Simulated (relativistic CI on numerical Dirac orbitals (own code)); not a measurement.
# Cn³⁺: one ion under different settings

How much do the settings matter for Cn³⁺? One ion, several inputs.

Program: relativistic CI on numerical Dirac orbitals (own code) version 3. Level of theory: Dirac-Coulomb-Breit CI, KLI orbitals optimised for each configuration, model QED (radiative potential, 1s self-energy scaled to tabulated hydrogen-like ionisation energies), numerical settings as typed. These are calculated values, not measurements, unless marked.

## 1. The atom as given

| Property | Result |
| --- | --- |
| ion | Cn³⁺ (Cn IV) |
| nuclear charge | 112 |
| electrons | 109 |
| isotope | A = 285 |

## 2. Usual settings

Input settings:

```ini
atom Cn  Z=112  charge=3  electrons=109
nucleus A=285  rms_radius_fm=6.0716
hamiltonian dirac-coulomb  breit=on  qed=on  c_scale=1
orbitals kli  potential=per-configuration
slater_scale 1
correlation none
mixing on
grid step=0.0125 r_max=80.9
scf mixing=0.4 start=green max_iterations=150 tolerance=2e-08 node_fill=0.05
configurations
  [Rn] 5f14 6d7 7s2
  [Rn] 5f14 6d8 7s
  [Rn] 5f14 6d9
end
```

Command:

```
python run_levels.py task.json out
```

One command runs all members of the session, one after another, from task.json.

The program writes no log. Results of the run, from its result record (rounded, main fields):

```text
{
  "status": "converged",
  "levels [i, E_cm, J2, conf, term, w_term, w_jj]": [
    [0, 0, 5, "6d9", "2D", 0.6657, 0.6657],
    [1, 2900.0944, 9, "6d8 7s", "4F", 0.9338, 0.9512],
    [2, 10177.954, 3, "6d8 7s", "2D", 0.38, 0.649],
    [3, 13454.15, 7, "6d8 7s", "4F", 0.6187, 0.8047],
    [4, 18618.829, 5, "6d8 7s", "4P", 0.4618, 0.718],
    [5, 21208.152, 9, "6d7 7s2", "4F", 0.6641, 0.9217],
    [6, 28097.774, 3, "6d7 7s2", "2P", 0.2845, 0.4087],
    [7, 30487.582, 1, "6d8 7s", "4P", 0.6438, 0.8241],
    [8, 30509.672, 5, "6d8 7s", "4F", 0.7771, 0.9334],
    [9, 33425.267, 7, "6d8 7s", "2F", 0.5061, 0.7958],
    [10, 34393.724, 3, "6d9", "2D", 0.4175, 0.4175],
    [11, 37377.885, 5, "6d7 7s2", "2D", 0.2536, 0.5019],
    [12, 38138.563, 3, "6d8 7s", "4P", 0.7046, 0.8829],
    [13, 40968.282, 1, "6d8 7s", "2P", 0.4474, 0.5869],
    "... 16 more rows left out ..."
  ],
  "total_energy [Ha]": -47189.212862,
  "n_levels_all": 37,
  "overlap": 3.13245e-11,
  "scf_iterations": [13, 14, 13],
  "orbital_energies [Ha]": {"1s": -7025.19, "2s": -1427.59, "2p1/2": -1392.0, "2p3/2": -994.662, "3s": -383.226, "3p1/2": -365.476, "3p3/2": -269.524, "3d3/2": -241.416, "3d5/2": -225.018, "4s": -110.351, "4p1/2": -101.608, "4p3/2": -74.2608, "4d3/2": -60.6198, "4d5/2": -56.1947, "4f5/2": -38.3254, "4f7/2": -37.026, "5s": -29.4277, "5p1/2": -25.5194, "5p3/2": -17.7757, "5d3/2": -12.0689, "5d5/2": -10.9742, "5f5/2": -4.26136, "5f7/2": -4.03228, "6s": -6.4306, "6p1/2": -5.02222, "6p3/2": -3.39107, "6d3/2": -1.76298, "6d5/2": -1.62158, "7s": -1.56856},
  "configurations [conf, odd, states, E_av_Ha, breit_Ha, qed_Ha]": [
    ["6d7 7s2", 0, 120, -47325.56372, 79.7, 56.94],
    ["6d8 7s", 0, 90, -47325.68835, 79.7, 56.94],
    ["6d9", 0, 10, -47325.76076, 79.7, 56.94]
  ],
  "scf_steps of the first configuration [iteration, E_Ha, residual, outer_eigenvalue_Ha]": [
    [1, -47237.74168, 3.65, -2.824],
    [2, -47315.79905, 1.63, -1.855],
    [3, -47324.44574, 0.532, -1.585],
    [4, -47325.5085, 0.161, -1.605],
    [5, -47325.55963, 0.0302, -1.574],
    [6, -47325.55961, 0.0145, -1.565],
    [7, -47325.56263, 0.00404, -1.568],
    [8, -47325.56386, 0.00084, -1.569],
    [9, -47325.56376, 0.000216, -1.569],
    [10, -47325.56372, 6.02e-06, -1.569],
    [11, -47325.56372, 5.1e-07, -1.569],
    [12, -47325.56372, 1.05e-07, -1.569],
    [13, -47325.56372, 3.26e-09, -1.569]
  ]
}
```

Run time: 0.5 s. Hardware: 1 thread, shared host.

## 3. Breit term off, start potential thomas-fermi

Input settings:

```ini
atom Cn  Z=112  charge=3  electrons=109
nucleus A=285  rms_radius_fm=6.0716
hamiltonian dirac-coulomb  breit=off  qed=on  c_scale=1
orbitals kli  potential=per-configuration
slater_scale 1
correlation none
mixing on
grid step=0.0125 r_max=80.9
scf mixing=0.4 start=thomas-fermi max_iterations=150 tolerance=2e-08 node_fill=0.05
configurations
  [Rn] 5f14 6d7 7s2
  [Rn] 5f14 6d8 7s
  [Rn] 5f14 6d9
end
```

Main fields:

```text
{
  "status": "converged",
  "levels [i, E_cm, J2, conf, term, w_term]": [
    [0, 0, 5, "6d9", "2D", 0.6518],
    [1, 2553.6071, 9, "6d8 7s", "4F", 0.9319],
    [2, 9829.0738, 3, "6d8 7s", "2D", 0.3762],
    [3, 13190.827, 7, "6d8 7s", "4F", 0.6082],
    [4, 18420.909, 5, "6d8 7s", "4P", 0.459],
    [5, 20260.229, 9, "6d7 7s2", "4F", 0.6631],
    [6, 27932.431, 3, "6d7 7s2", "2P", 0.2944],
    [7, 30246.268, 1, "6d8 7s", "4P", 0.6338],
    "... 22 more rows left out ..."
  ],
  "total_energy [Ha]": -47268.91534,
  "n_levels_all": 37,
  "overlap": 3.13216e-11,
  "scf_iterations": [13, 13, 12],
  "orbital_energies [Ha]": {"1s": -7025.19, "2s": -1427.59, "2p1/2": -1392.0, "2p3/2": -994.662, "3s": -383.226, "3p1/2": -365.476, "3p3/2": -269.524, "3d3/2": -241.416, "3d5/2": -225.018, "4s": -110.351, "4p1/2": -101.608, "4p3/2": -74.2608, "4d3/2": -60.6198, "4d5/2": -56.1947, "4f5/2": -38.3254, "4f7/2": -37.026, "5s": -29.4277, "5p1/2": -25.5194, "5p3/2": -17.7757, "5d3/2": -12.0689, "5d5/2": -10.9742, "5f5/2": -4.26136, "5f7/2": -4.03228, "6s": -6.4306, "6p1/2": -5.02222, "6p3/2": -3.39107, "6d3/2": -1.76298, "6d5/2": -1.62158, "7s": -1.56856},
  "configurations [conf, odd, states, E_av_Ha, breit_Ha, qed_Ha]": [
    ["6d7 7s2", 0, 120, -47325.56372, 0, 56.94],
    ["6d8 7s", 0, 90, -47325.68835, 0, 56.94],
    ["6d9", 0, 10, -47325.76076, 0, 56.94]
  ],
  "scf_steps of the first configuration [iteration, E_Ha, residual, outer_eigenvalue_Ha]": [
    [1, -47314.50201, 1.44, -1.229],
    [2, -47323.39803, 0.798, -1.532],
    [3, -47325.29573, 0.291, -1.638],
    [4, -47325.47324, 0.167, -1.625],
    [5, -47325.56238, 0.0104, -1.58],
    [6, -47325.56349, 0.00199, -1.571],
    [7, -47325.56355, 0.000908, -1.568],
    [8, -47325.56374, 0.000274, -1.569],
    [9, -47325.56374, 0.000134, -1.569],
    [10, -47325.56372, 7.26e-06, -1.569],
    [11, -47325.56372, 8.62e-08, -1.569],
    [12, -47325.56372, 4.69e-08, -1.569],
    [13, -47325.56372, 2.48e-09, -1.569]
  ]
}
```

It took 0.42 s on 1 thread, shared host.

## 4. Start potential previous

Input settings:

```ini
atom Cn  Z=112  charge=3  electrons=109
nucleus A=285  rms_radius_fm=6.0716
hamiltonian dirac-coulomb  breit=on  qed=on  c_scale=1
orbitals kli  potential=per-configuration
slater_scale 1
correlation none
mixing on
grid step=0.0125 r_max=80.9
scf mixing=0.4 start=previous max_iterations=150 tolerance=2e-08 node_fill=0.05
configurations
  [Rn] 5f14 6d7 7s2
  [Rn] 5f14 6d8 7s
  [Rn] 5f14 6d9
end
```

Main fields:

```text
{
  "status": "converged",
  "levels [i, E_cm, J2, conf, term, w_term]": [
    [0, 0, 5, "6d9", "2D", 0.6657],
    [1, 2900.0881, 9, "6d8 7s", "4F", 0.9338],
    [2, 10177.95, 3, "6d8 7s", "2D", 0.38],
    [3, 13454.144, 7, "6d8 7s", "4F", 0.6187],
    [4, 18618.825, 5, "6d8 7s", "4P", 0.4618],
    [5, 21208.153, 9, "6d7 7s2", "4F", 0.6641],
    [6, 28097.774, 3, "6d7 7s2", "2P", 0.2845],
    [7, 30487.576, 1, "6d8 7s", "4P", 0.6438],
    "... 22 more rows left out ..."
  ],
  "total_energy [Ha]": -47189.212862,
  "n_levels_all": 37,
  "overlap": 3.13216e-11,
  "scf_iterations": [13, 8, 10],
  "orbital_energies [Ha]": {"1s": -7025.19, "2s": -1427.59, "2p1/2": -1392.0, "2p3/2": -994.662, "3s": -383.226, "3p1/2": -365.476, "3p3/2": -269.524, "3d3/2": -241.416, "3d5/2": -225.018, "4s": -110.351, "4p1/2": -101.608, "4p3/2": -74.2608, "4d3/2": -60.6198, "4d5/2": -56.1947, "4f5/2": -38.3254, "4f7/2": -37.026, "5s": -29.4277, "5p1/2": -25.5194, "5p3/2": -17.7757, "5d3/2": -12.0689, "5d5/2": -10.9742, "5f5/2": -4.26136, "5f7/2": -4.03228, "6s": -6.4306, "6p1/2": -5.02222, "6p3/2": -3.39107, "6d3/2": -1.76298, "6d5/2": -1.62158, "7s": -1.56856},
  "configurations [conf, odd, states, E_av_Ha, breit_Ha, qed_Ha]": [
    ["6d7 7s2", 0, 120, -47325.56372, 79.7, 56.94],
    ["6d8 7s", 0, 90, -47325.68835, 79.7, 56.94],
    ["6d9", 0, 10, -47325.76076, 79.7, 56.94]
  ],
  "scf_steps of the first configuration [iteration, E_Ha, residual, outer_eigenvalue_Ha]": [
    [1, -47314.50201, 1.44, -1.229],
    [2, -47323.39803, 0.798, -1.532],
    [3, -47325.29573, 0.291, -1.638],
    [4, -47325.47324, 0.167, -1.625],
    [5, -47325.56238, 0.0104, -1.58],
    [6, -47325.56349, 0.00199, -1.571],
    [7, -47325.56355, 0.000908, -1.568],
    [8, -47325.56374, 0.000274, -1.569],
    [9, -47325.56374, 0.000134, -1.569],
    [10, -47325.56372, 7.26e-06, -1.569],
    [11, -47325.56372, 8.62e-08, -1.569],
    [12, -47325.56372, 4.69e-08, -1.569],
    [13, -47325.56372, 2.48e-09, -1.569]
  ]
}
```

Wall time 0.41 s (1 thread, shared host).

## 5. Potential mixing 0.2

The settings differ from step 4 so:

```diff
@@ -8,3 +8,3 @@
 grid step=0.0125 r_max=80.9
-scf mixing=0.4 start=previous max_iterations=150 tolerance=2e-08 node_fill=0.05
+scf mixing=0.2 start=green max_iterations=150 tolerance=2e-08 node_fill=0.05
 configurations
```

Main fields:

```text
{
  "status": "converged",
  "levels [i, E_cm, J2, conf, term, w_term]": [
    [0, 0, 5, "6d9", "2D", 0.6657],
    [1, 2900.0937, 9, "6d8 7s", "4F", 0.9338],
    [2, 10177.953, 3, "6d8 7s", "2D", 0.38],
    [3, 13454.15, 7, "6d8 7s", "4F", 0.6187],
    [4, 18618.829, 5, "6d8 7s", "4P", 0.4618],
    [5, 21208.152, 9, "6d7 7s2", "4F", 0.6641],
    [6, 28097.774, 3, "6d7 7s2", "2P", 0.2845],
    [7, 30487.582, 1, "6d8 7s", "4P", 0.6438],
    "... 22 more rows left out ..."
  ],
  "total_energy [Ha]": -47189.212862,
  "n_levels_all": 37,
  "overlap": 3.13225e-11,
  "scf_iterations": [15, 23, 14],
  "orbital_energies [Ha]": {"1s": -7025.19, "2s": -1427.59, "2p1/2": -1392.0, "2p3/2": -994.662, "3s": -383.226, "3p1/2": -365.476, "3p3/2": -269.524, "3d3/2": -241.416, "3d5/2": -225.018, "4s": -110.351, "4p1/2": -101.608, "4p3/2": -74.2608, "4d3/2": -60.6198, "4d5/2": -56.1947, "4f5/2": -38.3254, "4f7/2": -37.026, "5s": -29.4277, "5p1/2": -25.5194, "5p3/2": -17.7757, "5d3/2": -12.0689, "5d5/2": -10.9742, "5f5/2": -4.26136, "5f7/2": -4.03228, "6s": -6.4306, "6p1/2": -5.02222, "6p3/2": -3.39107, "6d3/2": -1.76298, "6d5/2": -1.62158, "7s": -1.56856},
  "configurations [conf, odd, states, E_av_Ha, breit_Ha, qed_Ha]": [
    ["6d7 7s2", 0, 120, -47325.56372, 79.7, 56.94],
    ["6d8 7s", 0, 90, -47325.68835, 79.7, 56.94],
    ["6d9", 0, 10, -47325.76076, 79.7, 56.94]
  ],
  "scf_steps of the first configuration [iteration, E_Ha, residual, outer_eigenvalue_Ha]": [
    [1, -47237.74168, 3.65, -2.824],
    [2, -47286.53639, 2.66, -2.29],
    [3, -47323.01912, 0.668, -1.56],
    [4, -47324.20497, 0.66, -1.632],
    [5, -47325.53753, 0.114, -1.592],
    [6, -47325.55491, 0.061, -1.581],
    [7, -47325.55664, 0.0234, -1.563],
    [8, -47325.56012, 0.0131, -1.565],
    [9, -47325.56446, 0.00386, -1.57],
    [10, -47325.56369, 7.41e-05, -1.569],
    [11, -47325.56372, 3.09e-05, -1.569],
    [12, -47325.56372, 1.2e-06, -1.569],
    [13, -47325.56372, 9.4e-07, -1.569],
    [14, -47325.56372, 6.1e-08, -1.569],
    [15, -47325.56372, 8.53e-09, -1.569]
  ]
}
```

It took 0.58 s on 1 thread, shared host.

## 6. Breit term off

Input settings:

```ini
atom Cn  Z=112  charge=3  electrons=109
nucleus A=285  rms_radius_fm=6.0716
hamiltonian dirac-coulomb  breit=off  qed=on  c_scale=1
orbitals kli  potential=per-configuration
slater_scale 1
correlation none
mixing on
grid step=0.0125 r_max=80.9
scf mixing=0.4 start=green max_iterations=150 tolerance=2e-08 node_fill=0.05
configurations
  [Rn] 5f14 6d7 7s2
  [Rn] 5f14 6d8 7s
  [Rn] 5f14 6d9
end
```

Main fields:

```text
{
  "status": "converged",
  "levels [i, E_cm, J2, conf, term, w_term]": [
    [0, 0, 5, "6d9", "2D", 0.6518],
    [1, 2553.6066, 9, "6d8 7s", "4F", 0.9319],
    [2, 9829.0735, 3, "6d8 7s", "2D", 0.3762],
    [3, 13190.826, 7, "6d8 7s", "4F", 0.6082],
    [4, 18420.909, 5, "6d8 7s", "4P", 0.459],
    [5, 20260.229, 9, "6d7 7s2", "4F", 0.6631],
    [6, 27932.431, 3, "6d7 7s2", "2P", 0.2944],
    [7, 30246.268, 1, "6d8 7s", "4P", 0.6338],
    "... 22 more rows left out ..."
  ],
  "total_energy [Ha]": -47268.91534,
  "n_levels_all": 37,
  "overlap": 3.13245e-11,
  "scf_iterations": [13, 14, 13],
  "orbital_energies [Ha]": {"1s": -7025.19, "2s": -1427.59, "2p1/2": -1392.0, "2p3/2": -994.662, "3s": -383.226, "3p1/2": -365.476, "3p3/2": -269.524, "3d3/2": -241.416, "3d5/2": -225.018, "4s": -110.351, "4p1/2": -101.608, "4p3/2": -74.2608, "4d3/2": -60.6198, "4d5/2": -56.1947, "4f5/2": -38.3254, "4f7/2": -37.026, "5s": -29.4277, "5p1/2": -25.5194, "5p3/2": -17.7757, "5d3/2": -12.0689, "5d5/2": -10.9742, "5f5/2": -4.26136, "5f7/2": -4.03228, "6s": -6.4306, "6p1/2": -5.02222, "6p3/2": -3.39107, "6d3/2": -1.76298, "6d5/2": -1.62158, "7s": -1.56856},
  "configurations [conf, odd, states, E_av_Ha, breit_Ha, qed_Ha]": [
    ["6d7 7s2", 0, 120, -47325.56372, 0, 56.94],
    ["6d8 7s", 0, 90, -47325.68835, 0, 56.94],
    ["6d9", 0, 10, -47325.76076, 0, 56.94]
  ],
  "scf_steps of the first configuration [iteration, E_Ha, residual, outer_eigenvalue_Ha]": [
    [1, -47237.74168, 3.65, -2.824],
    [2, -47315.79905, 1.63, -1.855],
    [3, -47324.44574, 0.532, -1.585],
    [4, -47325.5085, 0.161, -1.605],
    [5, -47325.55963, 0.0302, -1.574],
    [6, -47325.55961, 0.0145, -1.565],
    [7, -47325.56263, 0.00404, -1.568],
    [8, -47325.56386, 0.00084, -1.569],
    [9, -47325.56376, 0.000216, -1.569],
    [10, -47325.56372, 6.02e-06, -1.569],
    [11, -47325.56372, 5.1e-07, -1.569],
    [12, -47325.56372, 1.05e-07, -1.569],
    [13, -47325.56372, 3.26e-09, -1.569]
  ]
}
```

It took 0.44 s on 1 thread, shared host.

## 7. End of the grid 12.13

Input settings:

```ini
atom Cn  Z=112  charge=3  electrons=109
nucleus A=285  rms_radius_fm=6.0716
hamiltonian dirac-coulomb  breit=on  qed=on  c_scale=1
orbitals kli  potential=per-configuration
slater_scale 1
correlation none
mixing on
grid step=0.0125 r_max=12.13
scf mixing=0.4 start=green max_iterations=93 tolerance=2e-08 node_fill=0.05
configurations
  [Rn] 5f14 6d7 7s2
  [Rn] 5f14 6d8 7s
  [Rn] 5f14 6d9
end
```

Main fields:

```text
{
  "status": "converged",
  "levels [i, E_cm, J2, conf, term, w_term]": [
    [0, 0, 5, "6d9", "2D", 0.6657],
    [1, 2900.0937, 9, "6d8 7s", "4F", 0.9338],
    [2, 10177.953, 3, "6d8 7s", "2D", 0.38],
    [3, 13454.15, 7, "6d8 7s", "4F", 0.6187],
    [4, 18618.829, 5, "6d8 7s", "4P", 0.4618],
    [5, 21208.152, 9, "6d7 7s2", "4F", 0.6641],
    [6, 28097.774, 3, "6d7 7s2", "2P", 0.2845],
    [7, 30487.582, 1, "6d8 7s", "4P", 0.6438],
    "... 22 more rows left out ..."
  ],
  "total_energy [Ha]": -47189.212862,
  "n_levels_all": 37,
  "overlap": 3.13233e-11,
  "scf_iterations": [13, 13, 13],
  "orbital_energies [Ha]": {"1s": -7025.19, "2s": -1427.59, "2p1/2": -1392.0, "2p3/2": -994.662, "3s": -383.226, "3p1/2": -365.476, "3p3/2": -269.524, "3d3/2": -241.416, "3d5/2": -225.018, "4s": -110.351, "4p1/2": -101.608, "4p3/2": -74.2608, "4d3/2": -60.6198, "4d5/2": -56.1947, "4f5/2": -38.3254, "4f7/2": -37.026, "5s": -29.4277, "5p1/2": -25.5194, "5p3/2": -17.7757, "5d3/2": -12.0689, "5d5/2": -10.9742, "5f5/2": -4.26136, "5f7/2": -4.03228, "6s": -6.4306, "6p1/2": -5.02222, "6p3/2": -3.39107, "6d3/2": -1.76298, "6d5/2": -1.62158, "7s": -1.56856},
  "configurations [conf, odd, states, E_av_Ha, breit_Ha, qed_Ha]": [
    ["6d7 7s2", 0, 120, -47325.56372, 79.7, 56.94],
    ["6d8 7s", 0, 90, -47325.68835, 79.7, 56.94],
    ["6d9", 0, 10, -47325.76076, 79.7, 56.94]
  ],
  "scf_steps of the first configuration [iteration, E_Ha, residual, outer_eigenvalue_Ha]": [
    [1, -47237.74168, 3.65, -2.824],
    [2, -47315.79905, 1.63, -1.855],
    [3, -47324.44574, 0.532, -1.585],
    [4, -47325.50788, 0.163, -1.605],
    [5, -47325.55984, 0.0317, -1.574],
    [6, -47325.55971, 0.0141, -1.565],
    [7, -47325.56405, 0.00174, -1.569],
    [8, -47325.56391, 0.00104, -1.569],
    [9, -47325.56375, 0.000159, -1.569],
    [10, -47325.56372, 3.57e-06, -1.569],
    [11, -47325.56372, 6.66e-07, -1.569],
    [12, -47325.56372, 1.15e-07, -1.569],
    [13, -47325.56372, 1.78e-09, -1.569]
  ]
}
```

It took 0.47 s on 1 thread, shared host.

An extreme setting, but here it did no harm: energy and levels are those of the usual run.

## 8. The runs side by side

| setting | total energy less usual (Ha) | largest shift of a level among the lowest eight of both runs, same label and place (cm⁻¹) | SCF iterations | time | lowest level | kind of change |
| --- | --- | --- | --- | --- | --- | --- |
| usual | 0 | 0 | 40 | 0.5 s | 6d9 2D5/2 | - |
| Breit term off, start potential thomas-fermi | -79.7 | 948 | 38 | 0.42 s | 6d9 2D5/2 | model term |
| start potential previous | 0 | 0.00627 | 31 | 0.41 s | 6d9 2D5/2 | numerical |
| potential mixing 0.2 | 0 | 0 | 52 | 0.58 s | 6d9 2D5/2 | numerical |
| Breit term off | -79.7 | 948 | 40 | 0.44 s | 6d9 2D5/2 | model term |
| end of the grid 12.13 | 0 | 0 | 39 | 0.47 s | 6d9 2D5/2 | extreme, harmless here |

## 9. Summary of results

| quantity | value |
| --- | --- |
| lowest level, usual settings | 6d9 2D5/2 |
| total energy | -47189.2129 Ha |
| first excitation | 2900.1 cm⁻¹ |

No visible change in the result comes from «start potential previous» or «potential mixing 0.2» or «end of the grid 12.13». Only the listed configurations are in the model. In a near-neutral ion this small CI can misplace whole configurations by 10,000 cm⁻¹ or more, above all where the count of f electrons changes.
